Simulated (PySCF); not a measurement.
# Lr⁸¹⁺, Lr⁸²⁺: ionisation energy in even-tempered 16s13p7d4f3g, part 2 of 2

Aim: the ionisation energy of lawrencium from differences of total energies, at each level of theory, and how far each lands from the tabulated value where there is one.

PySCF 2.14.0; even-tempered 16s13p7d4f3g, the spin-free X2C one-electron Hamiltonian (Gaussian nucleus). The scripts are equivalent inputs of a driver's runs.

## (3) Lr⁸²⁺, method by method

UHF:

Input file input.py:

```python
from pyscf import gto, scf, dft, mp, cc
mol = gto.M(atom="Lr 0 0 0", charge=82, spin=3, symmetry="D2h",
            basis=gto.etbs([(0, 16, 30, 2.5), (1, 13, 39, 2.5), (2, 7, 39, 2.5), (3, 4, 140, 2.7), (4, 3, 210, 2.7)]),
            nucmod="G")
mf = scf.UHF(mol).sfx2c1e()
mf.irrep_nelec = {'Ag': (3, 3), 'B1g': (1, 0), 'B2g': (1, 0), 'B3g': (1, 0), 'B1u': (2, 2), 'B2u': (2, 2), 'B3u': (2, 2)}
mf.kernel()
```

Output:

```text
damping factor = 0
level_shift factor = 0
DIIS = <class 'pyscf.scf.diis.CDIIS'>
diis_start_cycle = 1
diis_space = 10
diis_damp = 0
SCF conv_tol = 1e-09
SCF conv_tol_grad = None
number electrons alpha = 12  beta = 9
cycle= 1 E= -29207.7163478029  delta_E= -0.0108  |g|= 0.0488  |ddm|= 0.00574
cycle= 2 E= -29207.716353236  delta_E= -5.43e-06  |g|= 0.00115  |ddm|= 0.000147
cycle= 3 E= -29207.7163532393  delta_E= -3.28e-09  |g|= 4.08e-06  |ddm|= 3.86e-06
cycle= 4 E= -29207.7163532393  delta_E= 2.91e-11  |g|= 5.61e-08  |ddm|= 1.7e-08
converged SCF energy = -29207.7163532393  <S^2> = 3.7500582  2S+1 = 4.0000291
```

CPU time 15 s on a shared host, the integrals not counted.

Orbital energies by shell (radii are means over both spins):

| shell | electrons | mean orbital energy (eV) | spread (eV) | rms radius (bohr) |
| --- | --- | --- | --- | --- |
| 1s α | 1 | -161299.1 | 0 | 0.0127 |
| 1s β | 1 | -161298.4 | 0 | 0.0127 |
| 2s α | 1 | -37415.3 | 0 | 0.0513 |
| 2s β | 1 | -37378.6 | 0 | 0.0513 |
| 2p α | 3 | -31420.2 | 0 | 0.0499 |
| 2p β | 3 | -31377.7 | 0 | 0.0499 |
| 3s α | 1 | -14389.3 | 0 | 0.127 |
| 3s β | 1 | -14336.3 | 0 | 0.127 |
| 3p α | 3 | -12681.8 | 0 | 0.133 |
| 3p β | 3 | -12621.4 | 0 | 0.133 |
| 3d α | 3 | -11513.8 | 0 | 0.120 |

⟨S²⟩ = 3.750, ⟨L²⟩ = 12.00.

Spin-orbit constants on these orbitals (cm⁻¹; bare nucleus, screened nucleus, mean field): 3d 1239000, 1119000, 1111000. To first order in LS coupling the lowest level has J = 3/2 and lies 275 eV below the centre of the term.

Spin-orbit coupling is strong in this species (close to jj coupling), so the high-spin LS determinant is a model state, not a physical level.

LDA:

input.py differs from the last one in:

```diff
@@ -4,3 +4,3 @@
             nucmod="G")
-mf = scf.UHF(mol).sfx2c1e()
+mf = dft.UKS(mol, xc="LDA,VWN").sfx2c1e()
 mf.irrep_nelec = {'Ag': (3, 3), 'B1g': (1, 0), 'B2g': (1, 0), 'B3g': (1, 0), 'B1u': (2, 2), 'B2u': (2, 2), 'B3u': (2, 2)}
```

Output:

```text
damping factor = 0
level_shift factor = 0
DIIS = <class 'pyscf.scf.diis.CDIIS'>
diis_start_cycle = 1
diis_space = 10
diis_damp = 0
SCF conv_tol = 1e-09
SCF conv_tol_grad = None
number electrons alpha = 12  beta = 9
XC functionals = LDA,VWN
    P. A. M. Dirac.,  Math. Proc. Cambridge Philos. Soc. 26, 376 (1930)
    F. Bloch.,  Z. Phys. 57, 545 (1929)
    S. H. Vosko, L. Wilk, and M. Nusair.,  Can. J. Phys. 58, 1200 (1980)
cycle= 1 E= -29192.5893431599  delta_E= -0.0367  |g|= 0.117  |ddm|= 0.0203
cycle= 2 E= -29192.5893497847  delta_E= -6.62e-06  |g|= 0.00569  |ddm|= 0.000333
cycle= 3 E= -29192.5893498192  delta_E= -3.46e-08  |g|= 0.000149  |ddm|= 2.68e-05
cycle= 4 E= -29192.5893498193  delta_E= -4.73e-11  |g|= 1.18e-06  |ddm|= 1.01e-06
converged SCF energy = -29192.5893498193  <S^2> = 3.7500091  2S+1 = 4.0000045
```

It used 0.68 s of CPU time after the integrals (shared host).

PBE:

input.py differs from the last one in:

```diff
@@ -4,3 +4,3 @@
             nucmod="G")
-mf = dft.UKS(mol, xc="LDA,VWN").sfx2c1e()
+mf = dft.UKS(mol, xc="PBE").sfx2c1e()
 mf.irrep_nelec = {'Ag': (3, 3), 'B1g': (1, 0), 'B2g': (1, 0), 'B3g': (1, 0), 'B1u': (2, 2), 'B2u': (2, 2), 'B3u': (2, 2)}
```

Output:

```text
damping factor = 0
level_shift factor = 0
DIIS = <class 'pyscf.scf.diis.CDIIS'>
diis_start_cycle = 1
diis_space = 10
diis_damp = 0
SCF conv_tol = 1e-09
SCF conv_tol_grad = None
number electrons alpha = 12  beta = 9
XC functionals = PBE
    J. P. Perdew, K. Burke, and M. Ernzerhof.,  Phys. Rev. Lett. 77, 3865 (1996)
    J. P. Perdew, K. Burke, and M. Ernzerhof.,  Phys. Rev. Lett. 78, 1396 (1997)
    J. P. Perdew, K. Burke, and M. Ernzerhof.,  Phys. Rev. Lett. 77, 3865 (1996)
    J. P. Perdew, K. Burke, and M. Ernzerhof.,  Phys. Rev. Lett. 78, 1396 (1997)
cycle= 1 E= -29214.8173909632  delta_E= -0.0407  |g|= 0.0713  |ddm|= 0.0139
cycle= 2 E= -29214.8173917152  delta_E= -7.52e-07  |g|= 0.00143  |ddm|= 0.000107
cycle= 3 E= -29214.8173917168  delta_E= -1.63e-09  |g|= 6.54e-05  |ddm|= 6.22e-06
cycle= 4 E= -29214.8173917168  delta_E= -1.09e-11  |g|= 7.59e-07  |ddm|= 3.77e-07
converged SCF energy = -29214.8173917168  <S^2> = 3.7500132  2S+1 = 4.0000066
```

CPU time 0.99 s on a shared host, the integrals not counted.

PBE0:

input.py differs from the last one in:

```diff
@@ -4,3 +4,3 @@
             nucmod="G")
-mf = dft.UKS(mol, xc="PBE").sfx2c1e()
+mf = dft.UKS(mol, xc="PBE0").sfx2c1e()
 mf.irrep_nelec = {'Ag': (3, 3), 'B1g': (1, 0), 'B2g': (1, 0), 'B3g': (1, 0), 'B1u': (2, 2), 'B2u': (2, 2), 'B3u': (2, 2)}
```

Output:

```text
damping factor = 0
level_shift factor = 0
DIIS = <class 'pyscf.scf.diis.CDIIS'>
diis_start_cycle = 1
diis_space = 10
diis_damp = 0
SCF conv_tol = 1e-09
SCF conv_tol_grad = None
number electrons alpha = 12  beta = 9
XC functionals = PBE0
    C. Adamo and V. Barone.,  J. Chem. Phys. 110, 6158 (1999)
    M. Ernzerhof and G. E. Scuseria.,  J. Chem. Phys. 110, 5029 (1999)
cycle= 1 E= -29213.2995881224  delta_E= -0.0246  |g|= 0.048  |ddm|= 0.0105
cycle= 2 E= -29213.2995888582  delta_E= -7.36e-07  |g|= 0.000906  |ddm|= 0.000117
cycle= 3 E= -29213.2995888589  delta_E= -7.13e-10  |g|= 4.07e-05  |ddm|= 3.77e-06
cycle= 4 E= -29213.2995888589  delta_E= -1.09e-11  |g|= 8.31e-07  |ddm|= 2.26e-07
converged SCF energy = -29213.2995888589  <S^2> = 3.750021  2S+1 = 4.0000105
```

CPU time 2.8 s on a shared host, the integrals not counted.

r2SCAN:

input.py differs from the last one in:

```diff
@@ -4,3 +4,3 @@
             nucmod="G")
-mf = dft.UKS(mol, xc="PBE0").sfx2c1e()
+mf = dft.UKS(mol, xc="R2SCAN").sfx2c1e()
 mf.irrep_nelec = {'Ag': (3, 3), 'B1g': (1, 0), 'B2g': (1, 0), 'B3g': (1, 0), 'B1u': (2, 2), 'B2u': (2, 2), 'B3u': (2, 2)}
```

Output:

```text
damping factor = 0
level_shift factor = 0
DIIS = <class 'pyscf.scf.diis.CDIIS'>
diis_start_cycle = 1
diis_space = 10
diis_damp = 0
SCF conv_tol = 1e-09
SCF conv_tol_grad = None
number electrons alpha = 12  beta = 9
XC functionals = R2SCAN
    J. W. Furness, A. D. Kaplan, J. Ning, J. P. Perdew, and J. Sun.,  J. Phys. Chem. Lett. 11, 8208-8215 (2020)
    J. W. Furness, A. D. Kaplan, J. Ning, J. P. Perdew, and J. Sun.,  J. Phys. Chem. Lett. 11, 9248-9248 (2020)
    J. W. Furness, A. D. Kaplan, J. Ning, J. P. Perdew, and J. Sun.,  J. Phys. Chem. Lett. 11, 8208-8215 (2020)
    J. W. Furness, A. D. Kaplan, J. Ning, J. P. Perdew, and J. Sun.,  J. Phys. Chem. Lett. 11, 9248-9248 (2020)
cycle= 1 E= -29213.4051882709  delta_E= -0.0233  |g|= 0.061  |ddm|= 0.0106
cycle= 2 E= -29213.4051895037  delta_E= -1.23e-06  |g|= 0.00154  |ddm|= 0.000154
cycle= 3 E= -29213.4051895057  delta_E= -2.05e-09  |g|= 6.99e-05  |ddm|= 6.3e-06
cycle= 4 E= -29213.4051895058  delta_E= -5.09e-11  |g|= 1.24e-06  |ddm|= 3.85e-07
converged SCF energy = -29213.4051895058  <S^2> = 3.7500285  2S+1 = 4.0000142
```

It used 2.1 s of CPU time after the integrals (shared host).

B3LYP:

input.py differs from the last one in:

```diff
@@ -4,3 +4,3 @@
             nucmod="G")
-mf = dft.UKS(mol, xc="R2SCAN").sfx2c1e()
+mf = dft.UKS(mol, xc="B3LYP").sfx2c1e()
 mf.irrep_nelec = {'Ag': (3, 3), 'B1g': (1, 0), 'B2g': (1, 0), 'B3g': (1, 0), 'B1u': (2, 2), 'B2u': (2, 2), 'B3u': (2, 2)}
```

Output:

```text
damping factor = 0
level_shift factor = 0
DIIS = <class 'pyscf.scf.diis.CDIIS'>
diis_start_cycle = 1
diis_space = 10
diis_damp = 0
SCF conv_tol = 1e-09
SCF conv_tol_grad = None
number electrons alpha = 12  beta = 9
XC functionals = B3LYP
    P. J. Stephens, F. J. Devlin, C. F. Chabalowski, and M. J. Frisch.,  J. Phys. Chem. 98, 11623 (1994)
cycle= 1 E= -29213.5325446318  delta_E= -0.0272  |g|= 0.0466  |ddm|= 0.0116
cycle= 2 E= -29213.5325454936  delta_E= -8.62e-07  |g|= 0.00131  |ddm|= 0.000152
cycle= 3 E= -29213.5325454956  delta_E= -2.02e-09  |g|= 6.3e-05  |ddm|= 6.81e-06
cycle= 4 E= -29213.5325454956  delta_E= 3.27e-11  |g|= 6.34e-07  |ddm|= 3.6e-07
converged SCF energy = -29213.5325454956  <S^2> = 3.7500182  2S+1 = 4.0000091
```

It used 2.8 s of CPU time after the integrals (shared host).

r2SCANh:

input.py differs from the last one in:

```diff
@@ -4,3 +4,3 @@
             nucmod="G")
-mf = dft.UKS(mol, xc="B3LYP").sfx2c1e()
+mf = dft.UKS(mol, xc="HYB_MGGA_XC_R2SCANH").sfx2c1e()
 mf.irrep_nelec = {'Ag': (3, 3), 'B1g': (1, 0), 'B2g': (1, 0), 'B3g': (1, 0), 'B1u': (2, 2), 'B2u': (2, 2), 'B3u': (2, 2)}
```

Output:

```text
damping factor = 0
level_shift factor = 0
DIIS = <class 'pyscf.scf.diis.CDIIS'>
diis_start_cycle = 1
diis_space = 10
diis_damp = 0
SCF conv_tol = 1e-09
SCF conv_tol_grad = None
number electrons alpha = 12  beta = 9
XC functionals = HYB_MGGA_XC_R2SCANH
    M. Bursch, H. Neugebauer, S. Ehlert, and S. Grimme.,  J. Chem. Phys. 156, 134105 (2022)
cycle= 1 E= -29212.9433775121  delta_E= -0.0202  |g|= 0.0543  |ddm|= 0.00971
cycle= 2 E= -29212.9433787741  delta_E= -1.26e-06  |g|= 0.00132  |ddm|= 0.000149
cycle= 3 E= -29212.9433787757  delta_E= -1.58e-09  |g|= 5.97e-05  |ddm|= 5.29e-06
cycle= 4 E= -29212.9433787757  delta_E= -3.27e-11  |g|= 1.1e-06  |ddm|= 3.25e-07
converged SCF energy = -29212.9433787757  <S^2> = 3.7500308  2S+1 = 4.0000154
```

It used 3.9 s of CPU time after the integrals (shared host).

MP2 (outer shells):

input.py differs from the last one in:

```diff
@@ -4,4 +4,5 @@
             nucmod="G")
-mf = dft.UKS(mol, xc="HYB_MGGA_XC_R2SCANH").sfx2c1e()
+mf = scf.UHF(mol).sfx2c1e()
 mf.irrep_nelec = {'Ag': (3, 3), 'B1g': (1, 0), 'B2g': (1, 0), 'B3g': (1, 0), 'B1u': (2, 2), 'B2u': (2, 2), 'B3u': (2, 2)}
 mf.kernel()
+mp.UMP2(mf, frozen=5).kernel()
```

No log was kept for this step.

CPU time 1.9 s on a shared host, the integrals not counted.

With 11 electrons correlated, the MP2 correlation energy is -0.49858 hartree (-0.14693 same spin, -0.35165 opposite spin); the SCS form gives -0.47096. Largest pairs of shells: 3p-3p -0.2215, 3p-3d -0.1587, 3s-3p -0.0583, 3s-3d -0.0289, 3d-3d -0.0206.

Radial density 4πr²ρ of Lr⁸²⁺ at UHF, without picture-change correction:

| r (bohr) | density | spin density |
| --- | --- | --- |
| 0.000242 | 17.2 | 0.000 |
| 0.000408 | 29.7 | -0.001 |
| 0.000686 | 49.9 | -0.001 |
| 0.00115 | 79.1 | -0.002 |
| 0.00194 | 117 | -0.003 |
| 0.00326 | 155 | -0.004 |
| 0.00549 | 171 | -0.003 |
| 0.00923 | 150 | 0.009 |
| 0.0155 | 132 | 0.145 |
| 0.0261 | 180 | 1.376 |
| 0.0439 | 171 | 8.430 |
| 0.0739 | 97.1 | 25.299 |
| 0.124 | 103 | 23.060 |
| 0.209 | 13.6 | 2.826 |
| 0.352 | 0.0867 | 0.022 |

## (4) Orbital energies side by side

Highest occupied Hartree-Fock shell of each state: Lr⁸¹⁺ 3d α at -11307.4 eV; Lr⁸²⁺ 3d α at -11513.8 eV.

## (5) The energy differences

Ionisation energy: Lr⁸¹⁺ [Ar] 3d4 (5D) → Lr⁸²⁺ [Ar] 3d3 (4F).

| method | value (eV) | less the reference (eV) | CPU time, both states (s) |
| --- | --- | --- | --- |
| UHF | 11298.1 | -171.9 | 30 |
| LDA | 11294.3 | -175.7 | 1.4 |
| PBE | 11293.3 | -176.7 | 2 |
| PBE0 | 11295.0 | -175.0 | 5.5 |
| r2SCAN | 11293.5 | -176.5 | 4.2 |
| B3LYP | 11295.0 | -175.0 | 5.6 |
| r2SCANh | 11294.2 | -175.8 | 7.6 |
| MP2 (outer shells) | 11298.6 | -171.4 | 34 |
| SCS-MP2 (outer shells) | 11298.0 | -172.0 | 34 |

Reference: 11470 ± 160 eV (theoretical estimate listed by NIST; NIST Atomic Spectra Database, ionization energies). Spin-orbit coupling is strong in these open shells (close to jj coupling). The scalar numbers leave it out, so it can dominate the gap to the real levels. For this ion Breit and QED terms and the two-electron picture change, all absent here, are large against electron correlation.

Times are CPU seconds on a shared host without the integrals; correlated rows include their Hartree-Fock run, whose time holds the symmetry-adapted start and any spin-orbit constants, while functionals begin from orbitals already made.

## (6) Results

What follows sums up all 2 parts.

| quantity | value |
| --- | --- |
| ionisation energy, Lr⁸¹⁺ | UHF 11298.1, MP2 (outer shells) 11298.6 eV; reference 11470 ± 160 |

The methods span 5.288 eV, from PBE (11293.3) to MP2 (outer shells) (11298.6). The reference is uncertain or not like for like (spin-orbit coupling or other relativistic terms), so no ranking of close methods is drawn. The basis is finite, and no extrapolation was made.
